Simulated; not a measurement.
# CH5BClN: rigid scan of one bond length from a Python script

Aim: a rigid scan of one bond length, for CH5BClN, run from a script.

Program: the Python package of the program. Level of theory: PBE0/cc-pVDZ. These are calculated values, not measurements.

### 1 The system

Bond lengths: N1–C2 1.395 Å, C2–B3 1.587 Å, B3–Cl4 1.768 Å, N1–H5 1.058 Å, N1–H6 1.093 Å, C2–H7 1.140 Å, C2–H8 1.073 Å, B3–H9 1.212 Å. Angles: N1–C2–B3 108.6°, N1–C2–H7 110.2°, N1–C2–H8 111.7°, B3–C2–H7 109.9°, B3–C2–H8 108.7°, H7–C2–H8 107.8°, C2–N1–H5 112.8°, C2–N1–H6 110.3°, H5–N1–H6 103.4°, C2–B3–Cl4 123.8°, C2–B3–H9 116.2°, Cl4–B3–H9 119.9°.

Input file ch5bcln.xyz:

```xyz
9

N    -0.72990    0.97700   -0.11140
C     0.01730   -0.00740    0.53540
B     0.56050   -1.02690   -0.55270
Cl   -0.48420   -2.02110   -1.57620
H    -0.12980    1.65240   -0.66120
H    -1.22720    1.61770    0.62100
H     0.89140    0.46520    1.09360
H    -0.57370   -0.54930    1.24900
H     1.76400   -1.15380   -0.61460
```

### 2 Script

File run_scan.py:

```python
# -*- coding: utf-8 -*-
import dft as az
import numpy as np

BASIS = 'cc-pVDZ'
XC = 'PBE0'


def main():
    mol = az.Crystal.molecule_from_extxyz('ch5bcln.xyz')

    symbols = [site.symbol for site in mol.cartesian_sites]
    start = np.array([site.position_ang for site in mol.cartesian_sites])
    axis = (start[4] - start[0]) / np.linalg.norm(start[4] - start[0])
    moving = [4]
    lengths, energies = [0.931, 0.973, 1.015, 1.058, 1.1, 1.142, 1.185, 1.248], []
    for length in lengths:
        xyz = start.copy()
        xyz[moving] += (length - np.linalg.norm(start[4] - start[0])) * axis
        point = az.Crystal.molecule()
        for symbol, place in zip(symbols, xyz):
            point = point.atom(symbol, place.tolist())
        setup = point.calculation().basis(gaussian=BASIS).functional(XC)
        data = setup.run(threads=1, backend='cpu').report
        energies.append(data['free_energy_ev'])
        print(f'r = {length:6.3f} A  E = {energies[-1]:.5f} eV  <S^2> = {abs(data["mean_field"]["state"]["spin_squared"]):.3f}')

    fit = np.polynomial.Polynomial.fit(lengths, np.array(energies) - min(energies), 4).convert()
    roots = [r.real for r in fit.deriv().roots() if abs(r.imag) < 1e-9 and fit.deriv(2)(r.real) > 0]
    r_e = min(roots, key=lambda r: abs(r - lengths[int(np.argmin(energies))]))
    print(f'minimum of the fit at {r_e:.4f} A, force constant {fit.deriv(2)(r_e):.2f} eV/A^2')


if __name__ == '__main__':
    main()
```

### 3 Running it

Launch:

```sh
python run_scan.py
```

The program printed:

```text
r =  0.931 A  E = -15799.56660 eV  <S^2> = 0.000
r =  0.973 A  E = -15799.72042 eV  <S^2> = 0.000
r =  1.015 A  E = -15799.76994 eV  <S^2> = 0.000
r =  1.058 A  E = -15799.73822 eV  <S^2> = 0.000
r =  1.100 A  E = -15799.64634 eV  <S^2> = 0.000
r =  1.142 A  E = -15799.50950 eV  <S^2> = 0.000
r =  1.185 A  E = -15799.33520 eV  <S^2> = 0.000
r =  1.248 A  E = -15799.03742 eV  <S^2> = 0.000
minimum of the fit at 1.0184 A, force constant 44.37 eV/A^2
```

Wall time 16 s (1 thread of Arm Neoverse V2, shared host); peak memory 0.22 GiB.

### 4 The engine's runs

One row for each of the 8 runs:

| run | distance (Å) | energy from run 3 (eV) | SCF cycles | CPU time (s) |
| --- | --- | --- | --- | --- |
| 1 | 0.93 | 0.2033 | 17 | 1.9 |
| 2 | 0.97 | 0.0495 | 17 | 1.9 |
| 3 | 1.01 | 0.0000 | 17 | 2.1 |
| 4 | 1.06 | 0.0317 | 17 | 1.9 |
| 5 | 1.10 | 0.1236 | 17 | 2.1 |
| 6 | 1.14 | 0.2604 | 17 | 1.9 |
| 7 | 1.19 | 0.4347 | 17 | 1.9 |
| 8 | 1.25 | 0.7325 | 17 | 1.9 |

### 5 Summary of results

| quantity | value |
| --- | --- |
| bond length at the fit's minimum | 1.0184 Å |
| runs compared | 8 |
| range of energy | 0.733 eV |
| lowest point, distance (Å) | 1.01 |

**Reading.** The lowest point, at 1.01, lies inside the range. The ends stand 0.203 and 0.733 eV above it. The distance scanned is the script's pair 0, 4. Notes:
- The rest of the molecule is held rigid at a force-field or estimated start geometry, and the basis set is modest; single-reference methods fail as a bond breaks.
- The orbitals are restricted, so S² is zero by construction.
